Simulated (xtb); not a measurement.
# GFN2-xTB run of BSiNH5SF (SMILES NB(F)S[SiH3])

Wanted: a structure relaxation of BSiNH5SF. 

Program for the calculation: xtb 6.7.1.

7 further runs of the same task are left out: 1 for a known fault of the program, 1 that didn't finish, 5 set aside as unsound or not needed.

## 1. Starting point

BSiNH5SF has 10 atoms, charge 0, and is taken as a singlet. SMILES: `NB(F)S[SiH3]`. The shape comes from a force field and isn't a relaxed structure. This is one conformer, not always the lowest. The run starts from this shape.

Bond lengths: N1–B2 1.518 Å, B2–F3 1.432 Å, B2–S4 1.870 Å, S4–Si5 2.101 Å, N1–H6 0.995 Å, N1–H7 1.092 Å, Si5–H8 1.451 Å, Si5–H9 1.512 Å, Si5–H10 1.479 Å. Some angles: N1–B2–F3 120.6°, N1–B2–S4 121.4°, F3–B2–S4 117.9°, B2–S4–Si5 94.8°, B2–N1–H6 109.6°, B2–N1–H7 103.5°, S4–Si5–H8 111.1°, S4–Si5–H9 109.8°, S4–Si5–H10 108.1°, H6–N1–H7 104.5°.

## 2. A geometry optimisation at GFN2-xTB

coord

```
$coord
     -2.356866422633      1.128733414239      2.533366842673  n
     -1.055789985828      1.960212909074      0.116029184052  b
      0.521564410397      4.158153364627      0.088250210020  f
     -1.302210272480      0.061605071663     -2.853675420797  s
      1.675998099931     -2.393905054676     -1.926953729281  si
     -1.085269713373      0.959602926085      3.907197735276  h
     -3.479174768049      2.774873841400      3.067592418105  h
      2.071895723040     -4.256230150495     -3.899071912940  h
      1.166527936731     -3.620904227395      0.603200578981  h
      4.000172260608     -0.868707099490     -1.630455700327  h
$end
```

Started as:

```sh
$ xtb coord --opt --json > run.log
```

Standard output:

```text
* xtb version 6.7.1
   ID    Z sym.   atoms
    1    7 n      1
    2    5 b      2
    3    9 f      3
    4   16 s      4
    5   14 si     5
    6    1 h      6-10

           -------------------------------------------------
          |                Calculation Setup                |
           -------------------------------------------------

          program call               : xtb coord --opt --json
          coordinate file            : coord
          omp threads                :                     1

           -------------------------------------------------
          |                 G F N 2 - x T B                 |
           -------------------------------------------------

      * Hamiltonian:
        H0-scaling (s, p, d)           1.850000    2.230000    2.230000
        zeta-weighting                 0.500000
      * Dispersion:
        s8                             2.700000
        a1                             0.520000
        a2                             5.000000
        s9                             5.000000
      * Repulsion:
        kExp                           1.500000    1.000000
        rExp                           1.000000
      * Coulomb:
        alpha                          2.000000
        third order                    shell-resolved
        anisotropic                    true
        a3                             3.000000
        a5                             4.000000
        cn-shift                       1.200000
        cn-exp                         4.000000
        max-rad                        5.000000

          ...................................................
          :                      SETUP                      :
          :.................................................:
          :  # basis functions                  37          :
          :  # atomic orbitals                  35          :
          :  # shells                           17          :
          :  # electrons                        30          :
          :  max. iterations                   250          :
          :  Hamiltonian                  GFN2-xTB          :
          :  restarted?                      false          :
          :  GBSA solvation                  false          :
          :  PC potential                    false          :
          :  electronic temp.          300.0000000     K    :
          :  accuracy                    1.0000000          :
          :  -> integral cutoff          0.2500000E+02      :
          :  -> integral neglect         0.1000000E-07      :
          :  -> SCF convergence          0.1000000E-05 Eh   :
          :  -> wf. convergence          0.1000000E-03 e    :
          :  Broyden damping             0.4000000          :
          :  net charge                          0          :
          :  unpaired electrons                  0          :
          ...................................................

 iter      E             dE          RMSdq      gap      omega  full diag
   1    -16.2596285 -0.162596E+02  0.890E+00    4.98       0.0  T
   2    -16.4922021 -0.232574E+00  0.566E+00    1.93       1.0  T
   3    -16.5263702 -0.341682E-01  0.272E+00    3.76       1.0  T
[... 10 lines of this table left out ...]
  14    -16.5731688 -0.430493E-09  0.103E-04    2.95     308.3  T

   *** convergence criteria satisfied after 14 iterations ***

         #    Occupation            Energy/Eh            Energy/eV
      -------------------------------------------------------------
         1        2.0000           -0.8097096             -22.0333
       ...           ...                  ...                  ...
         9        2.0000           -0.5114378             -13.9169
        10        2.0000           -0.4599847             -12.5168
        11        2.0000           -0.4515773             -12.2880
[... 8 lines of this table left out ...]
        20                         -0.1526434              -4.1536
       ...                                ...                  ...
        35                          0.7318412              19.9144
      -------------------------------------------------------------
                  HL-Gap            0.1084600 Eh            2.9513 eV
             Fermi-level           -0.3290519 Eh           -8.9540 eV

 SCC (total)                   0 d,  0 h,  0 min,  0.012 sec
 SCC setup                      ...        0 min,  0.000 sec (  0.937%)
 Dispersion                     ...        0 min,  0.000 sec (  0.724%)
 classical contributions        ...        0 min,  0.000 sec (  0.224%)
 integral evaluation            ...        0 min,  0.002 sec ( 13.806%)
 iterations                     ...        0 min,  0.007 sec ( 55.923%)
 molecular gradient             ...        0 min,  0.003 sec ( 27.030%)
 printout                       ...        0 min,  0.000 sec (  1.225%)

[... 43 lines left out ...]
          :   energy convergence         0.5000000E-05 Eh   :
[... 27 lines left out ...]
 * total energy  :   -16.4868623 Eh     change       -0.3731770E-10 Eh
[... 33 lines left out ...]
 * total energy  :   -16.5046407 Eh     change       -0.3030316E-02 Eh
[... 33 lines left out ...]
 * total energy  :   -16.5056973 Eh     change       -0.2788230E-03 Eh
[... 33 lines left out ...]
 * total energy  :   -16.5061988 Eh     change       -0.3310087E-03 Eh
[... 33 lines left out ...]
 * total energy  :   -16.5073717 Eh     change       -0.4361231E-02 Eh
[... 33 lines left out ...]
 * total energy  :   -16.5100213 Eh     change       -0.1773050E-02 Eh
[... 33 lines left out ...]
 * total energy  :   -16.5208649 Eh     change       -0.7727785E-02 Eh
[... 33 lines left out ...]
 * total energy  :   -16.5282621 Eh     change       -0.3315159E-02 Eh
[... 33 lines left out ...]
 * total energy  :   -16.5334784 Eh     change       -0.2160009E-02 Eh
[... 33 lines left out ...]
 * total energy  :   -16.5358028 Eh     change       -0.4758518E-03 Eh
[... 44 lines left out ...]
 * total energy  :   -16.5366585 Eh     change       -0.5367905E-03 Eh
[... 33 lines left out ...]
 * total energy  :   -16.5373116 Eh     change       -0.2957725E-03 Eh
[... 35 lines left out ...]
 * total energy  :   -16.5377990 Eh     change       -0.2546295E-03 Eh
[... 33 lines left out ...]
 * total energy  :   -16.5384364 Eh     change       -0.3246343E-03 Eh
[... 33 lines left out ...]
 * total energy  :   -16.5392802 Eh     change       -0.4902583E-03 Eh
[... 33 lines left out ...]
 * total energy  :   -16.5405198 Eh     change       -0.5054340E-03 Eh
[... 33 lines left out ...]
 * total energy  :   -16.5413330 Eh     change       -0.3843018E-03 Eh
[... 33 lines left out ...]
 * total energy  :   -16.5415974 Eh     change       -0.2189181E-03 Eh
[... 33 lines left out ...]
 * total energy  :   -16.5418312 Eh     change       -0.1097097E-03 Eh
[... 35 lines left out ...]
 * total energy  :   -16.5419894 Eh     change       -0.1062424E-03 Eh
[... 33 lines left out ...]
 * total energy  :   -16.5420952 Eh     change       -0.4902876E-04 Eh
[... 46 lines left out ...]
 * total energy  :   -16.5421260 Eh     change       -0.6167824E-05 Eh
[... 35 lines left out ...]
 * total energy  :   -16.5422394 Eh     change       -0.7607253E-04 Eh
[... 33 lines left out ...]
 * total energy  :   -16.5424022 Eh     change       -0.9965506E-04 Eh
[... 33 lines left out ...]
 * total energy  :   -16.5425795 Eh     change       -0.8504388E-04 Eh
[... 33 lines left out ...]
 * total energy  :   -16.5428741 Eh     change       -0.1225372E-03 Eh
[... 33 lines left out ...]
 * total energy  :   -16.5426860 Eh     change        0.2774148E-03 Eh
[... 33 lines left out ...]
 * total energy  :   -16.5430199 Eh     change        0.1065975E-05 Eh
[... 35 lines left out ...]
 * total energy  :   -16.5431024 Eh     change       -0.1827304E-04 Eh
[... 33 lines left out ...]
 * total energy  :   -16.5431578 Eh     change       -0.3041736E-04 Eh
[... 33 lines left out ...]
 * total energy  :   -16.5431914 Eh     change       -0.1462982E-04 Eh
[... 35 lines left out ...]
 * total energy  :   -16.5432134 Eh     change       -0.7103605E-05 Eh
[... 34 lines left out ...]
 * total energy  :   -16.5432352 Eh     change       -0.1414863E-04 Eh
[... 47 lines left out ...]
 * total energy  :   -16.5432552 Eh     change       -0.6887827E-05 Eh
[... 22 lines left out ...]
   *** GEOMETRY OPTIMIZATION CONVERGED AFTER 68 ITERATIONS ***
[... 18 lines left out ...]
 final structure:
[... 53 lines left out ...]
          :  -> SCF convergence          0.1000000E-05 Eh   :
[... 11 lines left out ...]
   *** convergence criteria satisfied after 3 iterations ***
[... 16 lines left out ...]
 SCC (total)                   0 d,  0 h,  0 min,  0.004 sec
 SCC setup                      ...        0 min,  0.000 sec (  1.164%)
 Dispersion                     ...        0 min,  0.000 sec (  0.599%)
 classical contributions        ...        0 min,  0.000 sec (  0.211%)
 integral evaluation            ...        0 min,  0.001 sec ( 23.358%)
 iterations                     ...        0 min,  0.001 sec ( 27.255%)
 molecular gradient             ...        0 min,  0.002 sec ( 45.491%)
 printout                       ...        0 min,  0.000 sec (  1.719%)

         :::::::::::::::::::::::::::::::::::::::::::::::::::::
         ::                     SUMMARY                     ::
         :::::::::::::::::::::::::::::::::::::::::::::::::::::
         :: total energy             -16.543258902386 Eh    ::
         :: gradient norm              0.000756636584 Eh/a0 ::
         :: HOMO-LUMO gap              4.679134112693 eV    ::
         ::.................................................::
         :: SCC energy               -16.664598939546 Eh    ::
         :: -> isotropic ES            0.075436460662 Eh    ::
         :: -> anisotropic ES         -0.000892654306 Eh    ::
         :: -> anisotropic XC         -0.000557500611 Eh    ::
         :: -> dispersion             -0.006229064617 Eh    ::
         :: repulsion energy           0.121340037160 Eh    ::
         :: add. restraining           0.000000000000 Eh    ::
         :: total charge               0.000000000000 e     ::
         :::::::::::::::::::::::::::::::::::::::::::::::::::::

           -------------------------------------------------
          |                Property Printout                |
           -------------------------------------------------

    * Orbital Energies and Occupations

         #    Occupation            Energy/Eh            Energy/eV
      -------------------------------------------------------------
         1        2.0000           -0.7993463             -21.7513
       ...           ...                  ...                  ...
         3        2.0000           -0.6714719             -18.2717
         4        2.0000           -0.6239381             -16.9782
         5        2.0000           -0.5533239             -15.0567
[... 20 lines of this table left out ...]
        26                          0.0589796               1.6049
       ...                                ...                  ...
        35                          0.6999462              19.0465
      -------------------------------------------------------------
                  HL-Gap            0.1719550 Eh            4.6791 eV
             Fermi-level           -0.2878973 Eh           -7.8341 eV

     #   Z          covCN         q      C6AA      α(0)
     1   7 n        2.572    -0.354    29.146     8.018
     2   5 b        2.464     0.449    17.474     7.430
     3   9 f        0.728    -0.320    12.558     4.185
[... 6 lines of this table left out ...]
    10   1 h        0.920    -0.065     4.493     3.315

 Mol. C6AA /au·bohr⁶  :       1925.920765
 Mol. C8AA /au·bohr⁸  :      70997.148286
 Mol. α(0) /au        :         73.352092

Wiberg/Mayer (AO) data.
largest (>0.10) Wiberg bond orders for each atom

 ---------------------------------------------------------------------------
     #   Z sym  total        # sym  WBO       # sym  WBO       # sym  WBO
 ---------------------------------------------------------------------------
     1   7 n    3.337 --     2 b    1.335     7 h    0.955     6 h    0.950
     2   5 b    3.408 --     1 n    1.335     4 s    1.066     3 f    0.983
     3   9 f    1.086 --     2 b    0.983
     4  16 s    2.142 --     2 b    1.066     5 si   0.897
     5  14 si   3.628 --     4 s    0.897     8 h    0.897     9 h    0.895
                            10 h    0.894
     6   1 h    0.966 --     1 n    0.950
     7   1 h    0.966 --     1 n    0.955
     8   1 h    0.994 --     5 si   0.897
     9   1 h    0.996 --     5 si   0.895
    10   1 h    0.996 --     5 si   0.894
 ---------------------------------------------------------------------------

Topologies differ in total number of bonds
Writing topology from bond orders to xtbtopo.mol

molecular dipole:
                 x           y           z       tot (Debye)
 q only:       -0.028       0.055       0.136
   full:       -0.003       0.274       0.603       1.684
molecular quadrupole (traceless):
                xx          xy          yy          xz          yz          zz
 q only:        0.595      -5.546       3.783      -5.637       3.788      -4.378
  q+dip:        0.320      -4.107       4.378      -6.729       3.516      -4.698
   full:        0.511      -5.236       4.761      -7.126       3.998      -5.272

           -------------------------------------------------
          |                Geometry Summary                 |
           -------------------------------------------------

      molecular mass/u    :      109.0061243
   center of mass at/Å    :       -0.0003575      -0.0722318      -0.1789225
  moments of inertia/u·Å² :        0.8617375E+02   0.2548848E+03   0.3351504E+03
rotational constants/cm⁻¹ :        0.1956238E+00   0.6613825E-01   0.5029871E-01

 * 9 selected distances

     #   Z          #   Z                                           value/Å
     1   7 n        2   5 b                                       1.3863499
     2   5 b        3   9 f                                       1.3431835
     2   5 b        4  16 s                                       1.8023894
     4  16 s        5  14 si                                      2.1565712 (max)
     1   7 n        6   1 h                                       1.0052582
     1   7 n        7   1 h                                       1.0036523 (min)
     5  14 si       8   1 h                                       1.4534896
     5  14 si       9   1 h                                       1.4572560
     5  14 si      10   1 h                                       1.4572271

 * 6 distinct bonds (by element types)

   Z      Z             #   av. dist./Å        max./Å        min./Å
   1 H    7 N           2     1.0044552     1.0052582     1.0036523
   5 B    7 N           1     1.3863499     1.3863499     1.3863499
   5 B    9 F           1     1.3431835     1.3431835     1.3431835
   1 H   14 Si          3     1.4559909     1.4572560     1.4534896
   5 B   16 S           1     1.8023894     1.8023894     1.8023894
  14 Si  16 S           1     2.1565712     2.1565712     2.1565712

optimized geometry written to: xtbopt.coord

           -------------------------------------------------
          | TOTAL ENERGY              -16.543258902386 Eh   |
          | GRADIENT NORM               0.000756636584 Eh/α |
          | HOMO-LUMO GAP               4.679134112693 eV   |
           -------------------------------------------------

------------------------------------------------------------------------
------------------------------------------------------------------------
 total:
 * wall-time:     0 d,  0 h,  0 min,  0.500 sec
 *  cpu-time:     0 d,  0 h,  0 min,  0.500 sec
 * ratio c/w:     1.000 speedup
 SCF:
 * wall-time:     0 d,  0 h,  0 min,  0.012 sec
 *  cpu-time:     0 d,  0 h,  0 min,  0.012 sec
 * ratio c/w:     1.000 speedup
 ANC optimizer:
 * wall-time:     0 d,  0 h,  0 min,  0.475 sec
 *  cpu-time:     0 d,  0 h,  0 min,  0.475 sec
 * ratio c/w:     1.000 speedup
```

Standard error:

```text
normal termination of xtb
```

It took 0.53 s on 1 thread of Intel Xeon Platinum 8488C (Sapphire Rapids), shared host.

Step by step:

```
step  energy from the first frame kept (eV)
   0                                 0.0000
   3                                -0.5049
   6                                -0.5262
   9                                -0.5819
  12                                -0.9253
  15                                -1.2097
  18                                -1.3317
  21                                -1.3647
  24                                -1.3861
  27                                -1.4130
  30                                -1.4601
  33                                -1.4835
  36                                -1.4958
  39                                -1.5016
  42                                -1.5038
  45                                -1.5086
  48                                -1.5161
  51                                -1.5266
  54                                -1.5281
  57                                -1.5311
  60                                -1.5328
  63                                -1.5336
  66                                -1.5345
  67                                -1.5346
```

After the run. Bond lengths: N1–B2 1.386 Å, B2–F3 1.343 Å, B2–S4 1.802 Å, S4–Si5 2.157 Å, N1–H6 1.005 Å, N1–H7 1.004 Å, Si5–H8 1.453 Å, Si5–H9 1.457 Å, Si5–H10 1.457 Å. Some angles: N1–B2–F3 118.0°, N1–B2–S4 122.5°, F3–B2–S4 119.5°, B2–S4–Si5 100.5°, B2–N1–H6 122.7°, B2–N1–H7 123.3°, S4–Si5–H8 101.5°, S4–Si5–H9 108.2°, S4–Si5–H10 108.4°, H6–N1–H7 114.1°.

## 3. Results

At GFN2-xTB:

| quantity | value |
| --- | --- |
| total energy at the end | -16.54326 Eh |
| dipole moment | 1.68 D |
| HOMO energy | -10.17 eV |
| LUMO energy | -5.49 eV |
| HOMO–LUMO gap | 4.68 eV |
| dispersion energy | -16.35 kJ/mol |
| mean polarisability (D4 model) | 73.4 bohr³ |

At the final geometry: Bond lengths: N1–B2 1.386 Å, B2–F3 1.343 Å, B2–S4 1.802 Å, S4–Si5 2.157 Å, N1–H6 1.005 Å, N1–H7 1.004 Å, Si5–H8 1.453 Å, Si5–H9 1.457 Å, Si5–H10 1.457 Å. Some angles: N1–B2–F3 118.0°, N1–B2–S4 122.5°, F3–B2–S4 119.5°, B2–S4–Si5 100.5°, B2–N1–H6 122.7°, B2–N1–H7 123.3°, S4–Si5–H8 101.5°, S4–Si5–H9 108.2°, S4–Si5–H10 108.4°, H6–N1–H7 114.1°. The optimisation took 68 steps and changed the energy by -1.535 eV.
